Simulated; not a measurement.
## C₂H₆AlClSi, SMILES Cl[CH]1C[SiH2][AlH]1: energies of removing a hydrogen

Computed with the Python package of the program (0.2.0).

Script `bde.py`:
```python
from dataclasses import dataclass

import dft as az


@dataclass(frozen=True)
class RunConfig:
    basis_set: str = 'def2-TZVP'
    xc: str = 'cam_b3lyp'


settings = RunConfig()


def energy_of(molecule, charge=0, unpaired=0):
    calc = molecule.calculation().basis(gaussian=settings.basis_set).functional(settings.xc)
    if charge:
        calc = calc.charge(charge)
    if unpaired:
        calc = calc.spin('collinear', total=unpaired)
    return calc.run().report['free_energy_ev']

GEOMETRY = '''
Cl   -1.31950    1.93150    1.05180
C    -1.10420    0.45660    0.14040
C    -0.00560    0.59500   -0.90670
Si    1.36480   -0.62270   -0.27520
Al   -0.33270   -0.94700    1.33670
H    -2.04490    0.12740   -0.32980
H    -0.29720    0.30090   -1.90040
H     0.50280    1.63120   -0.92450
H     2.51930    0.02360    0.27300
H     1.46380   -1.78590   -1.14320
H    -0.68130   -1.76750    2.69840
'''

def without(molecule, index):
    rest = az.Crystal.molecule()
    for i, site in enumerate(molecule.cartesian_sites):
        if i != index:
            rest = rest.atom(site.symbol, site.position_ang)
    return rest

mol = az.Crystal.molecule()
for line in GEOMETRY.strip().splitlines():
    symbol, *xyz = line.split()
    mol = mol.atom(symbol, [float(v) for v in xyz])

whole = energy_of(mol, 0)
hydrogen = energy_of(az.Crystal.molecule().atom('H', (0, 0, 0)), 0, 1)
print(f'E(molecule) = {whole:.5f} eV, E(H) = {hydrogen:.5f} eV')
for index in [5, 7, 9]:
    radical = energy_of(without(mol, index), 0, 1)
    print(f'H{index}: homolysis {96.485332 * (radical + hydrogen - whole):.1f} kJ/mol')
```

Output of `python bde.py`:
```text
E(molecule) = -29168.34251 eV, E(H) = -13.57334 eV
H5: homolysis 398.5 kJ/mol
H7: homolysis 447.2 kJ/mol
H9: homolysis 356.1 kJ/mol
```

Total energies depend on the basis set; only differences at equal settings carry meaning. The geometry is a force-field or estimated start, not a minimum of this method, and the basis set is short of its limit. All parts are taken at fixed geometry, without zero-point energy. Hardware and time: 83 s on 1 thread of Arm Neoverse V2 (shared host), peak memory 0.88 GiB.
